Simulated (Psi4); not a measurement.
**r2SCAN/6-31G(d) (spherical functions) run of C2H6AlN (SMILES CC#[N+][AlH3-])**

What is the vertical singlet–triplet gap of C2H6AlN at r2SCAN/6-31G* (spherical functions)? 

The results are computed with Psi4 1.11.

13 further runs of the same task are left out: 10 that didn't finish, 3 set aside as unsound or not needed.

## (1) The molecule

C2H6AlN: 10 atoms, total charge 0, spin state singlet. As SMILES, `CC#[N+][AlH3-]`. Geometry: relaxed at PBE0-D4/def2-TZVP.

Bond lengths: C1–C2 1.442 Å, C2–N3 1.143 Å, N3–Al4 2.024 Å, C1–H5 1.091 Å, C1–H6 1.091 Å, C1–H7 1.091 Å, Al4–H8 1.600 Å, Al4–H9 1.600 Å, Al4–H10 1.600 Å. Some angles: C1–C2–N3 180.0°, C2–N3–Al4 179.8°, C2–C1–H5 109.6°, C2–C1–H6 109.7°, C2–C1–H7 109.6°, N3–Al4–H8 99.2°, N3–Al4–H9 99.2°, N3–Al4–H10 99.2°, H5–C1–H6 109.3°, H5–C1–H7 109.3°.

## (2) Energy and gradient at r2SCAN/6-31G(d) (spherical functions)

File input.in:

```
memory 2.2 GB

molecule mol {
  0 1
  C     -0.999500     1.544300    -1.216600
  C     -0.344500     0.533500    -0.424400
  N      0.175300    -0.267700     0.204000
  Al     1.099600    -1.682300     1.317900
  H     -1.498900     2.258500    -0.560000
  H     -1.738400     1.077100    -1.869700
  H     -0.261100     2.069000    -1.825000
  H      0.538100    -2.991100     0.588600
  H      0.491000    -1.317100     2.752000
  H      2.621300    -1.275300     1.036200
  units angstrom
  symmetry c1
  no_reorient
  no_com
}

set {
  puream true
  e_convergence 1e-09
  d_convergence 1e-08
  scf_type pk
  dft_radial_points 99
  dft_spherical_points 590
}

E, wfn = gradient("r2scan/6-31G*", return_wfn=True)
oeprop(wfn, "LOWDIN_CHARGES", "DIPOLE", "QUADRUPOLE", title="R2SCAN")
```

Launch:

```console
$ psi4 -n 1 input.in input.out
```

input.out:

```text
[...]
  Running in c1 symmetry.
[...]
  Nuclear repulsion =  131.584283528494694
[...]
  Multiplicity = 1
[...]
  Nalpha       = 19
  Nbeta        = 19
[...]
    Number of basis functions: 72
[...]
   @RKS iter   1:  -376.59509458582232   -5.11563e-01   9.62134e-03 DIIS/ADIIS
[...]
   @RKS iter  11:  -376.84571636494201   -1.47793e-12   8.19373e-09 DIIS
[...]
    Orbital Energies [Eh]
    ---------------------
    Doubly Occupied:
       1A    -55.701488     2A    -14.245798     3A    -10.162161
       4A    -10.132668     5A     -4.009207     6A     -2.550877
       7A     -2.544051     8A     -2.544049     9A     -0.947694
      10A     -0.796340    11A     -0.542257    12A     -0.480596
      13A     -0.480578    14A     -0.472248    15A     -0.373469
      16A     -0.373465    17A     -0.309672    18A     -0.227062
      19A     -0.227051
[...]
  @RKS Final Energy:  -376.84571636494201
   => Energetics <=
    Nuclear Repulsion Energy =            131.5842835284946943
    One-Electron Energy =                -777.7704106617735533
    Two-Electron Energy =                 307.8103372988668411
    DFT Exchange-Correlation Energy =     -38.4699265305299605
    Empirical Dispersion Energy =           0.0000000000000000
    VV10 Nonlocal Energy =                  0.0000000000000000
    Total Energy =                       -376.8457163649420067
[...]
  -Total Gradient:
     Atom            X                  Y                   Z
    ------   -----------------  -----------------  -----------------
       1        0.000129086501    -0.000131166929     0.000183774758
       2        0.015199556438    -0.023429613154     0.018368013006
       3       -0.017073190855     0.026263526684    -0.020619080185
       4        0.000186024469    -0.000298829035     0.000233702986
       5        0.001534649570    -0.002225711709    -0.001201239725
       6        0.002074656503     0.000614646575     0.001935809088
       7       -0.001449516476    -0.001763773648     0.001846406188
       8        0.000480470395     0.001252733783     0.000617489559
       9        0.000515559350    -0.000271890242    -0.001340404686
      10       -0.001407349627    -0.000306886217     0.000210695533
[...]
 Multipole Moments:
 ------------------------------------------------------------------------------------
     Multipole            Electronic (a.u.)      Nuclear  (a.u.)        Total (a.u.)
 ------------------------------------------------------------------------------------
 L = 1.  Multiply by 2.5417464519 to convert [e a0] to [Debye]
 Dipole X            :        -15.8737652           14.3806268           -1.4931384
 Dipole Y            :         23.9428836          -21.6485135            2.2943701
 Dipole Z            :        -18.5016721           16.6991318           -1.8025403
 Magnitude           :                                                    3.2776131
 L = 2.  Multiply by 1.3450342976 to convert [e a0^2] to [Debye ang]
 Quadrupole XX       :       -152.8695421          126.3389563          -26.5305858
 Quadrupole XY       :        164.5733911         -164.7604014           -0.1870103
[...]
```

It took 30 s on 1 thread of Intel Xeon 6975P-C (Granite Rapids), shared host; peak memory 1.5 GiB.

## (3) The triplet: the energy at U-r2SCAN/6-31G(d) (spherical functions)

File calc.py:

```python
import psi4

psi4.set_memory(2200000000)
psi4.set_num_threads(1)
psi4.set_output_file('c2h6aln.out', False)

mol = psi4.geometry("""
0 3
C     -0.999500     1.544300    -1.216600
C     -0.344500     0.533500    -0.424400
N      0.175300    -0.267700     0.204000
Al     1.099600    -1.682300     1.317900
H     -1.498900     2.258500    -0.560000
H     -1.738400     1.077100    -1.869700
H     -0.261100     2.069000    -1.825000
H      0.538100    -2.991100     0.588600
H      0.491000    -1.317100     2.752000
H      2.621300    -1.275300     1.036200
symmetry c1
""")

options = {'basis': '6-31G*', 'reference': 'uks', 'puream': True, 'e_convergence': 1e-09, 'd_convergence': 1e-08, 'scf_type': 'pk', 'dft_radial_points': 99, 'dft_spherical_points': 590, 'maxiter': 100}
psi4.set_options(options)

e_tot, wfn = psi4.energy("r2scan", molecule=mol, return_wfn=True)
psi4.oeprop(wfn, "QUADRUPOLE", "DIPOLE", "WIBERG_LOWDIN_INDICES")
print(f'r2scan energy: {e_tot:.10f} Eh')
for k, v in sorted(psi4.core.scalar_variables().items()):
    print(f'{k:45s} {v:18.10f}')
```

Launch:

```console
$ python calc.py
```

c2h6aln.out:

```text
[...]
  Running in c1 symmetry.
[...]
  Nuclear repulsion =  131.584283528494694
[...]
  Multiplicity = 3
[...]
  Nalpha       = 20
  Nbeta        = 18
[...]
    Number of basis functions: 72
[...]
   @UKS iter   1:  -376.23718429054730   -1.53653e-01   1.13879e-02 DIIS/ADIIS
[...]
   @UKS iter  29:  -376.63402861468063   -1.36424e-12   1.14713e-09 DIIS
[...]
   @S^2 Observed:                2.012981286E+00
[...]
    Orbital Energies [Eh]
    ---------------------
    Alpha Occupied:
       1A    -55.751581     2A    -14.184857     3A    -10.076254
       4A    -10.075846     5A     -4.056998     6A     -2.596111
       7A     -2.595049     8A     -2.591828     9A     -0.908547
      10A     -0.732397    11A     -0.496259    12A     -0.440747
      13A     -0.432950    14A     -0.424103    15A     -0.365620
      16A     -0.350831    17A     -0.328399    18A     -0.302516
      19A     -0.271645    20A     -0.046041
    Alpha Virtual:
      21A     -0.007320    22A      0.004199    23A      0.080142
      24A      0.085783    25A      0.090733    26A      0.116399
[...]
  @UKS Final Energy:  -376.63402861468063
   => Energetics <=
    Nuclear Repulsion Energy =            131.5842835284946943
    One-Electron Energy =                -778.1261530560699384
    Two-Electron Energy =                 308.4109702402931816
    DFT Exchange-Correlation Energy =     -38.5031293273985256
    Empirical Dispersion Energy =           0.0000000000000000
    VV10 Nonlocal Energy =                  0.0000000000000000
    Total Energy =                       -376.6340286146806307
[...]
 Multipole Moments:
 ------------------------------------------------------------------------------------
     Multipole            Electronic (a.u.)      Nuclear  (a.u.)        Total (a.u.)
 ------------------------------------------------------------------------------------
 L = 1.  Multiply by 2.5417464519 to convert [e a0] to [Debye]
 Dipole X            :          1.5256282           -1.9450842           -0.4194560
 Dipole Y            :         -2.6853767            3.0049627            0.3195860
 Dipole Z            :          1.8007052           -2.3539534           -0.5532481
 Magnitude           :                                                    0.7643049
 L = 2.  Multiply by 1.3450342976 to convert [e a0^2] to [Debye ang]
 Quadrupole XX       :       -146.0224164          120.9963490          -25.0260673
 Quadrupole XY       :        155.0150106         -156.7216043           -1.7065937
[...]
```

Standard output:

```text
r2scan energy: -376.6340286147 Eh
CURRENT ENERGY                                   -376.6340286147
CURRENT REFERENCE ENERGY                         -376.6340286147
DD SOLVATION ENERGY                                 0.0000000000
DFT FUNCTIONAL TOTAL ENERGY                      -376.6340286147
DFT TOTAL ENERGY                                 -376.6340286147
DFT VV10 ENERGY                                     0.0000000000
DFT XC ENERGY                                     -38.5031293274
GRID ELECTRONS ALPHA                               19.9999999523
GRID ELECTRONS BETA                                18.0000000627
GRID ELECTRONS TOTAL                               38.0000000150
NUCLEAR REPULSION ENERGY                          131.5842835285
ONE-ELECTRON ENERGY                              -778.1261530561
PCM POLARIZATION ENERGY                             0.0000000000
PE ENERGY                                           0.0000000000
SCF ITERATION ENERGY                             -376.6340286147
SCF ITERATIONS                                     29.0000000000
SCF TOTAL ENERGY                                 -376.6340286147
TWO-ELECTRON ENERGY                               308.4109702403
XC GRID RADIAL POINTS                              99.0000000000
XC GRID SPHERICAL POINTS                          590.0000000000
XC GRID TOTAL POINTS                           556600.0000000000
```

Wall time 87 s (1 thread of Intel Xeon 6975P-C (Granite Rapids), shared host); peak memory 1.5 GiB.

## (4) What came out

At r2SCAN/6-31G* (spherical functions):

| quantity | value |
| --- | --- |
| singlet: total energy | -376.84572 Eh |
| singlet: dipole moment | 8.33 D |
| singlet: HOMO energy | -6.18 eV |
| singlet: LUMO energy | -1.45 eV |
| singlet: HOMO–LUMO gap | 4.73 eV |
| singlet: largest force on an atom | 1.928 eV/Å |
| triplet: total energy | -376.63403 Eh |
| triplet: dipole moment | 1.94 D |
| triplet: HOMO energy (highest over α and β) | -1.25 eV |
| triplet: ⟨S²⟩ | 2.013 |
| vertical energy of the triplet above the singlet | 5.760 eV |

In words: At this shape the triplet lies 5.76 eV (133 kcal/mol) above the singlet. The largest force (singlet) is 1.93 eV/Å: the shape isn't a stationary point for this species at this level.
